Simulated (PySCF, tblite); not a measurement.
# C3H13BrOSi3: geometry, infrared bands and NMR shifts

Wanted: the infrared bands and NMR shifts of C3H13BrOSi3 (`[SiH3]OCCC([SiH3])([SiH3])Br`), by calculation.

The runs use tblite 0.8.0 and PySCF 2.14.0, with density-fitted response routines of our own; the level of theory stands in each step. All values are computed, except where a source is named. Atoms are numbered from 0 throughout.

### Step 1. Starting geometry

21 atoms, charge 0, multiplicity 1; geometry from: force field or distance geometry start.

Bonds of the start (Å): Si0–O1 1.65, O1–C2 1.42, C2–C3 1.52, C3–C4 1.55, C4–Si5 1.87, C4–Si6 1.88, C4–Br7 2.03, Si0–H8 1.48, Si0–H9 1.48, Si0–H10 1.49, C2–H11 1.11, C2–H12 1.09, C3–H13 1.11, C3–H14 1.10, Si5–H15 1.47, Si5–H16 1.49, Si5–H17 1.49, Si6–H18 1.48, Si6–H19 1.49, Si6–H20 1.49.

### Step 2. Geometry optimisation with GFN2-xTB

Job settings and geometry (Å):

```
{"job": {"kind": "relax", "xc": "GFN2-xTB", "basis": "xTB"}, "charge": 0, "multiplicity": 1}
Si    -3.093700    -0.161300    -0.431800
O     -1.600900    -0.117500     0.271100
C     -0.920700     1.120700     0.397800
C      0.406400     0.946800     1.120600
C      1.441700    -0.023900     0.503400
Si     1.112100    -1.863700     0.540400
Si     1.983500     0.314200    -1.263900
Br     3.124100     0.227200     1.616900
H     -2.981900     0.358700    -1.813000
H     -3.614700    -1.551100    -0.441200
H     -4.021000     0.712700     0.340200
H     -1.547200     1.821400     0.979200
H     -0.769400     1.568400    -0.585400
H      0.185400     0.594600     2.146200
H      0.843500     1.950000     1.236800
H      0.090900    -2.285200    -0.436700
H      2.343400    -2.651200     0.252500
H      0.645900    -2.275700     1.893900
H      0.855100     0.113200    -2.201800
H      3.135500    -0.525900    -1.690600
H      2.373200     1.744400    -1.393500
```

Run with:

```
OMP_NUM_THREADS=1 python probes_run.py task.json out
```

The driver reads the jobs from task.json and runs them one after another.

What it wrote:

```text
step      E/eV     max force
  0    -719.26969    1.810
  1    -719.37104    0.757
  2    -719.41719    0.457
  3    -719.43738    0.439
  4    -719.46918    0.387
  5    -719.49303    0.340
  6    -719.51577    0.320
  7    -719.52933    0.281
  8    -719.53750    0.190
  9    -719.54296    0.163
 10    -719.54881    0.181
 11    -719.55617    0.221
 12    -719.56421    0.199
 13    -719.57107    0.176
 14    -719.57596    0.151
 15    -719.58033    0.165
 16    -719.58559    0.217
 17    -719.59124    0.179
 18    -719.59637    0.167
 19    -719.60078    0.161
 20    -719.60493    0.164
 21    -719.60961    0.197
 22    -719.61522    0.189
 23    -719.62064    0.221
 24    -719.62455    0.198
 25    -719.62707    0.117
 26    -719.62890    0.086
 27    -719.63041    0.119
 28    -719.63167    0.128
 29    -719.63264    0.093
 30    -719.63342    0.071
 31    -719.63417    0.080
 32    -719.63501    0.104
 33    -719.63598    0.108
 34    -719.63697    0.080
 35    -719.63787    0.076
 36    -719.63864    0.063
 37    -719.63933    0.079
 38    -719.64002    0.089
 39    -719.64075    0.077
 40    -719.64161    0.094
 41    -719.64262    0.102
 42    -719.64361    0.108
 43    -719.64445    0.082
 44    -719.64512    0.061
 45    -719.64571    0.055
 46    -719.64629    0.080
 47    -719.64692    0.103
 48    -719.64766    0.106
 49    -719.64850    0.086
 50    -719.64931    0.066
 51    -719.64996    0.057
 52    -719.65055    0.069
 53    -719.65126    0.077
 54    -719.65217    0.084
 55    -719.65310    0.078
 56    -719.65386    0.071
 57    -719.65450    0.066
 58    -719.65516    0.061
 59    -719.65591    0.077
 60    -719.65668    0.069
 61    -719.65740    0.064
 62    -719.65809    0.064
 63    -719.65874    0.064
 64    -719.65930    0.061
 65    -719.65979    0.052
 66    -719.66034    0.063
 67    -719.66112    0.083
 68    -719.66213    0.084
 69    -719.66320    0.075
 70    -719.66414    0.080
 71    -719.66496    0.076
 72    -719.66579    0.067
 73    -719.66666    0.070
 74    -719.66750    0.072
 75    -719.66832    0.077
 76    -719.66913    0.069
 77    -719.66977    0.059
 78    -719.67011    0.034
 79    -719.67027    0.031
 80    -719.67044    0.031
 81    -719.67074    0.037
 82    -719.67123    0.052
 83    -719.67165    0.048
 84    -719.67201    0.049
 85    -719.67229    0.037
 86    -719.67256    0.039
 87    -719.67278    0.033
 88    -719.67294    0.024
 89    -719.67308    0.027
 90    -719.67324    0.028
 91    -719.67341    0.033
 92    -719.67360    0.039
 93    -719.67379    0.034
 94    -719.67402    0.030
 95    -719.67424    0.039
 96    -719.67440    0.029
 97    -719.67449    0.020
 98    -719.67457    0.019
 99    -719.67465    0.020
100    -719.67473    0.019
101    -719.67477    0.012
102    -719.67480    0.012
103    -719.67483    0.012
104    -719.67487    0.015
105    -719.67492    0.013
106    -719.67495    0.014
107    -719.67498    0.016
108    -719.67504    0.022
109    -719.67511    0.025
110    -719.67519    0.017
111    -719.67524    0.013
112    -719.67526    0.013
113    -719.67530    0.019
114    -719.67534    0.021
115    -719.67538    0.014
116    -719.67541    0.010
117    -719.67543    0.011
118    -719.67545    0.016
119    -719.67549    0.022
120    -719.67554    0.020
121    -719.67558    0.011
122    -719.67561    0.010
123    -719.67563    0.011
124    -719.67566    0.015
125    -719.67573    0.022
126    -719.67583    0.024
127    -719.67594    0.017
128    -719.67600    0.016
129    -719.67605    0.019
130    -719.67613    0.024
131    -719.67630    0.028
132    -719.67656    0.032
133    -719.67685    0.032
134    -719.67701    0.025
135    -719.67709    0.016
136    -719.67713    0.015
137    -719.67722    0.018
138    -719.67734    0.019
139    -719.67747    0.020
140    -719.67756    0.016
141    -719.67764    0.019
142    -719.67773    0.021
143    -719.67785    0.024
144    -719.67803    0.035
145    -719.67826    0.046
146    -719.67852    0.032
147    -719.67869    0.023
148    -719.67883    0.023
149    -719.67894    0.029
150    -719.67909    0.031
151    -719.67920    0.022
152    -719.67927    0.016
153    -719.67931    0.012
154    -719.67935    0.010
155    -719.67938    0.013
156    -719.67940    0.011
157    -719.67943    0.012
158    -719.67947    0.014
159    -719.67953    0.014
160    -719.67959    0.019
161    -719.67964    0.019
162    -719.67969    0.013
163    -719.67973    0.015
164    -719.67978    0.016
165    -719.67984    0.023
166    -719.67990    0.024
167    -719.67997    0.018
168    -719.68003    0.018
169    -719.68009    0.018
170    -719.68016    0.022
171    -719.68021    0.020
172    -719.68026    0.014
173    -719.68029    0.013
174    -719.68031    0.013
175    -719.68034    0.017
176    -719.68038    0.015
177    -719.68041    0.016
178    -719.68044    0.019
179    -719.68047    0.017
180    -719.68051    0.017
181    -719.68057    0.017
182    -719.68062    0.018
183    -719.68066    0.019
184    -719.68070    0.016
185    -719.68075    0.011
186    -719.68079    0.014
187    -719.68083    0.017
188    -719.68086    0.018
189    -719.68089    0.017
190    -719.68092    0.014
191    -719.68095    0.012
192    -719.68098    0.011
193    -719.68100    0.012
194    -719.68101    0.009
```

Relaxation path: (not every step is listed)

```csv
step,energy from step 0 (eV),largest force (eV/Å)
0,0.0000,1.8096
1,-0.1014,0.7570
2,-0.1475,0.4569
3,-0.1677,0.4394
4,-0.1995,0.3867
5,-0.2233,0.3397
6,-0.2461,0.3199
7,-0.2596,0.2806
8,-0.2678,0.1900
26,-0.3592,0.0865
44,-0.3754,0.0607
62,-0.3884,0.0637
80,-0.4008,0.0305
98,-0.4049,0.0190
116,-0.4057,0.0099
134,-0.4073,0.0245
152,-0.4096,0.0158
170,-0.4105,0.0216
188,-0.4112,0.0184
189,-0.4112,0.0166
190,-0.4112,0.0144
191,-0.4113,0.0119
192,-0.4113,0.0108
193,-0.4113,0.0119
194,-0.4113,0.0085
```

Distances of close pairs at the start and the end, largest changes first:

```csv
bond,before (Å),after (Å),change (Å)
C4–Si5,1.869,1.916,+0.047
C4–Br7,2.033,2.000,-0.033
Si0–H9,1.484,1.452,-0.032
Si5–H17,1.490,1.458,-0.031
C3–C4,1.548,1.517,-0.031
Si6–H19,1.488,1.459,-0.030
C4–Si6,1.879,1.906,+0.027
Si0–H10,1.490,1.466,-0.024
```

The final coordinates are the input of the step that follows.

### Step 3. Infrared spectrum with GFN2-xTB

Job settings and geometry (Å):

```
{"job": {"kind": "ir", "xc": "GFN2-xTB", "basis": "xTB"}, "charge": 0, "multiplicity": 1}
Si    -3.034482    -0.411107    -0.136824
O     -1.461760    -0.125643     0.178565
C     -0.827406     1.118491     0.212909
C      0.462999     1.006458     1.010568
C      1.396096    -0.019578     0.396994
Si     0.661748    -1.789257     0.384434
Si     2.204494     0.533920    -1.237827
Br     2.957283    -0.117313     1.643174
H     -3.372933     0.021610    -1.496819
H     -3.060629    -1.850353     0.053174
H     -3.868203     0.338401     0.807791
H     -1.482662     1.866440     0.675465
H     -0.614385     1.445001    -0.812930
H      0.203317     0.712608     2.033199
H      0.933922     1.993944     1.056210
H     -0.077228    -2.043841    -0.846322
H      1.823466    -2.688382     0.377573
H     -0.070905    -1.991787     1.628855
H      1.208309     0.547100    -2.311849
H      3.271220    -0.410145    -1.551116
H      2.738821     1.880377    -1.024236
```

What it wrote:

```text
mode    cm-1     km/mol
  1      20.2      0.52
  2      65.2      0.99
  3      81.2      6.27
  4     120.7      0.58
  5     132.0      0.77
  6     142.8      2.10
  7     160.5      2.94
  8     185.2      8.19
  9     187.2      9.35
 10     225.2      2.59
 11     233.0      4.95
 12     291.6      2.94
 13     303.7      1.91
 14     403.4      1.93
 15     492.6     11.32
 16     523.4     18.48
 17     537.7     41.38
 18     561.6     10.32
 19     597.5    114.85
 20     600.7     47.48
 21     617.5     31.51
 22     698.0     26.58
 23     734.0    407.30
 24     740.2    157.09
 25     764.9     78.97
 26     769.7    157.02
 27     780.6    228.16
 28     792.3    165.41
 29     799.3    388.73
 30     816.1    290.19
 31     828.7    299.86
 32     836.6     37.51
 33     867.6    234.19
 34     935.5     19.21
 35     992.4     91.24
 36    1092.3      1.11
 37    1127.1     61.29
 38    1151.9    105.86
 39    1216.9     27.22
 40    1247.4     13.43
 41    1339.5      0.76
 42    1349.5     15.46
 43    1486.1      2.04
 44    1490.3      0.44
 45    2218.5    301.24
 46    2231.3    325.45
 47    2248.2    160.03
 48    2257.2    391.90
 49    2273.1    226.71
 50    2313.8    116.04
 51    2319.7    346.57
 52    2324.1    339.09
 53    2363.6    218.36
 54    2893.5     47.59
 55    2919.7     29.55
 56    2935.5     52.85
 57    2950.1     31.24
```

The strongest bands and the atoms that carry them (share of the mass-weighted mode):

```csv
cm⁻¹,km/mol,atoms
734,407.3,"H17 36 %, H15 29 %"
799,388.7,"H19 39 %, H18 34 %"
829,299.9,"H10 43 %, H8 42 %"
2218,301.2,"H8 58 %, H10 37 %"
2231,325.4,H16 88 %
2257,391.9,H18 84 %
2320,346.6,"H15 40 %, H17 29 %, H19 26 %"
2324,339.1,"H19 69 %, H17 18 %"
```

### Step 4. Nuclear shieldings: PBE0/pcSseg-1

The job, as its differences from that of step 3:

```diff
@@ -1,2 +1,2 @@
-{"job": {"kind": "ir", "xc": "GFN2-xTB", "basis": "xTB"}, "charge": 0, "multiplicity": 1}
+{"job": {"kind": "nmr", "xc": "PBE0", "basis": "pcSseg-1"}, "charge": 0, "multiplicity": 1}
 Si    -3.034482    -0.411107    -0.136824
```

Level: GIAO PBE0/pcSseg-1 NMR shielding, non-relativistic, gas phase.

What it wrote:

```text
coarse grid: 79424 points
cycle   1  E = -3638.6900163947  dE = -6.234e-01  |g| = 9.341e-01  |ddm| = 4.174e+00
cycle   2  E = -3638.5784661569  dE =  1.116e-01  |g| = 1.071e+00  |ddm| = 1.400e+00
cycle   3  E = -3638.7602936267  dE = -1.818e-01  |g| = 2.812e-01  |ddm| = 1.142e+00
cycle   4  E = -3638.7738565287  dE = -1.356e-02  |g| = 4.131e-02  |ddm| = 2.352e-01
cycle   5  E = -3638.7740259076  dE = -1.694e-04  |g| = 2.077e-02  |ddm| = 5.085e-02
cycle   6  E = -3638.7741319284  dE = -1.060e-04  |g| = 5.528e-03  |ddm| = 2.342e-02
cycle   7  E = -3638.7741376795  dE = -5.751e-06  |g| = 1.652e-03  |ddm| = 6.406e-03
final grid: 163520 points
cycle   8  E = -3638.7741603081  dE =  7.051e-07  |g| = 2.494e-03  |ddm| = 5.266e-03
cycle   9  E = -3638.7741578122  dE =  2.496e-06  |g| = 3.999e-03  |ddm| = 6.531e-03
cycle  10  E = -3638.7741618686  dE = -4.056e-06  |g| = 3.887e-04  |ddm| = 4.132e-03
cycle  11  E = -3638.7741619056  dE = -3.708e-08  |g| = 2.879e-05  |ddm| = 3.571e-04
cycle  12  E = -3638.7741619058  dE = -1.592e-10  |g| = 1.243e-05  |ddm| = 3.755e-05
converged SCF energy = -3638.7741619058

GIAO shielding tensors (ppm)
atom      isotropic    diamagn.    paramagn.     s11        s22        s33       span
  0 Si     385.637     880.533    -494.896    338.443    351.484    466.985    128.542
  1 O      311.296     402.793     -91.497    261.390    328.709    343.788     82.398
  2 C      119.659     244.525    -124.867     92.501    108.466    158.008     65.507
  3 C      136.697     247.916    -111.219    119.968    133.589    156.534     36.566
  4 C      145.486     252.039    -106.553    108.132    130.567    197.760     89.628
  5 Si     398.439     879.102    -480.664    354.518    372.709    468.090    113.572
  6 Si     407.687     879.614    -471.927    358.450    396.039    468.571    110.121
  7 Br    1982.415    3123.592   -1141.177   1251.116   1782.911   2913.218   1662.102
  8 H       26.914      29.154      -2.240     23.153     25.143     32.444      9.290
  9 H       26.832      29.777      -2.945     22.700     25.964     31.831      9.131
 10 H       26.890      28.923      -2.034     23.239     25.116     32.313      9.073
 11 H       27.900      30.277      -2.377     22.308     28.327     33.065     10.757
 12 H       27.876      31.703      -3.827     23.393     28.322     31.913      8.520
 13 H       28.906      31.352      -2.447     24.051     29.142     33.524      9.472
 14 H       29.412      31.534      -2.122     24.680     29.252     34.306      9.626
 15 H       27.259      30.615      -3.356     23.161     26.524     32.092      8.931
 16 H       27.427      29.828      -2.402     22.693     26.974     32.613      9.920
 17 H       27.399      29.873      -2.474     23.973     26.487     31.737      7.764
 18 H       27.198      29.591      -2.393     22.672     25.876     33.048     10.375
 19 H       27.432      29.311      -1.879     23.712     25.674     32.911      9.199
 20 H       27.703      29.425      -1.722     24.187     25.746     33.176      8.989
```

Run time: 2 min. Hardware: 1 thread of Arm Neoverse N1, shared host; peak memory 1.1 GiB.

The references, computed at this level on geometries of the same kind, shield at (ppm): ¹H TMS 31.72, ¹³C TMS 186.9, ²⁹Si TMS 349.2, ¹⁷O H2O 336.1, ⁷⁹Br HBr 2622. Their shielding less the atom's gives the shift. The references are single molecules in the gas phase, so shifts against H2O, NH3, PH3, H3PO4 or CFCl3 are not on the usual liquid scales and can be off by tens of ppm. Atoms listed in one row are averaged.

```csv
atoms,environment,σ (ppm),δ (ppm),δ scaled to CDCl3
C2,sp3 CH2 bonded to O,119.7,67.3,63.7
C3,sp3 CH2,136.7,50.2,47.1
C4,fully substituted sp3 carbon bonded to Br and 2 Si,145.5,41.4,23.7
"H8, H9, H10",hydrogen on a silicon bonded to O,26.88,4.84,–
"H15, H16, H17, H18, H19, H20",hydrogen on a silicon bonded to C,27.40,4.31,–
"H11, H12",hydrogen on an sp3 CH2 bonded to O,27.89,3.83,3.72
"H13, H14",hydrogen on an sp3 CH2,29.16,2.56,2.52
Si0,"silicon bonded to O, 3 H",385.6,-36.5,–
"Si5, Si6","silicon bonded to C, 3 H",403.1,-53.9,–
O1,"oxygen bonded to C, Si",311.3,24.8,–
Br7,bromine bonded to C,1982,640,–
```

The scaled column applies a straight-line fit of computed shieldings to shifts measured in CDCl3, with any fitted terms for Cl, Br or S neighbours (root-mean-square error 0.16 ppm for H, 1.9 ppm for C).

Charges from the same density, by scheme (e):

```csv
atoms,Mulliken,IAO,Hirshfeld,ESP fit
Si0,0.72,0.87,0.39,0.55
O1,-0.68,-0.64,-0.18,-0.32
C2,0.09,-0.04,0.01,0.30
C3,-0.11,-0.25,-0.09,-0.43
C4,-0.86,-0.50,-0.12,-0.44
"Si5, Si6",0.59,0.60,0.27,0.36
Br7,-0.11,-0.08,-0.01,-0.04
```

Mayer bond orders: Si0–O1 0.91, O1–C2 0.87, C2–C3 1.04, C3–C4 0.96, C4–Si5 0.77, C4–Si6 0.81, C4–Br7 1.01.

### Step 5. Results

| quantity | value |
| --- | --- |
| strongest single infrared mode (GFN2-xTB) | 734 cm⁻¹, 407 km/mol |
| zero-point energy (GFN2-xTB) | 88.0 kcal/mol |
| ¹³C shifts against TMS (PBE0/pcSseg-1) | 67.3, 50.2, 41.4 ppm |
| ¹H shifts against TMS (PBE0/pcSseg-1, means over atoms taken as alike) | 4.84, 4.31, 3.83, 2.56 ppm |
| ²⁹Si shifts against TMS (PBE0/pcSseg-1, means over atoms taken as alike) | -36.5, -53.9 ppm |
| ¹⁷O shifts against H2O (PBE0/pcSseg-1) | 24.8 ppm |
| ⁷⁹Br shifts against HBr (PBE0/pcSseg-1) | 640 ppm |

In words: The optimisation took 194 steps and gained 0.411 eV; among the close pairs (by a distance rule), C4–Si5 changed most, from 1.869 to 1.916 Å. No mode is imaginary among the 57: a minimum at this level. GFN2-xTB is a fitted tight-binding method: band positions and strengths are rough. Its intensities can rank the bands wrongly. C4 stands next to heavy halogen, whose spin-orbit shielding this run leaves out, so the computed shift lies too far downfield, most of all for carbon beside Br or I. C2 (sp3 CH2 bonded to O) lies farthest downfield among carbon, at 67.3 ppm; pulled downfield by the heteroatom. At PBE0/pcSseg-1: The largest span, 1662 ppm, is at Br7, where the paramagnetic term is -1141 ppm. Spin-orbit coupling is left out, which matters for shieldings and couplings at and beside the heavy atoms.
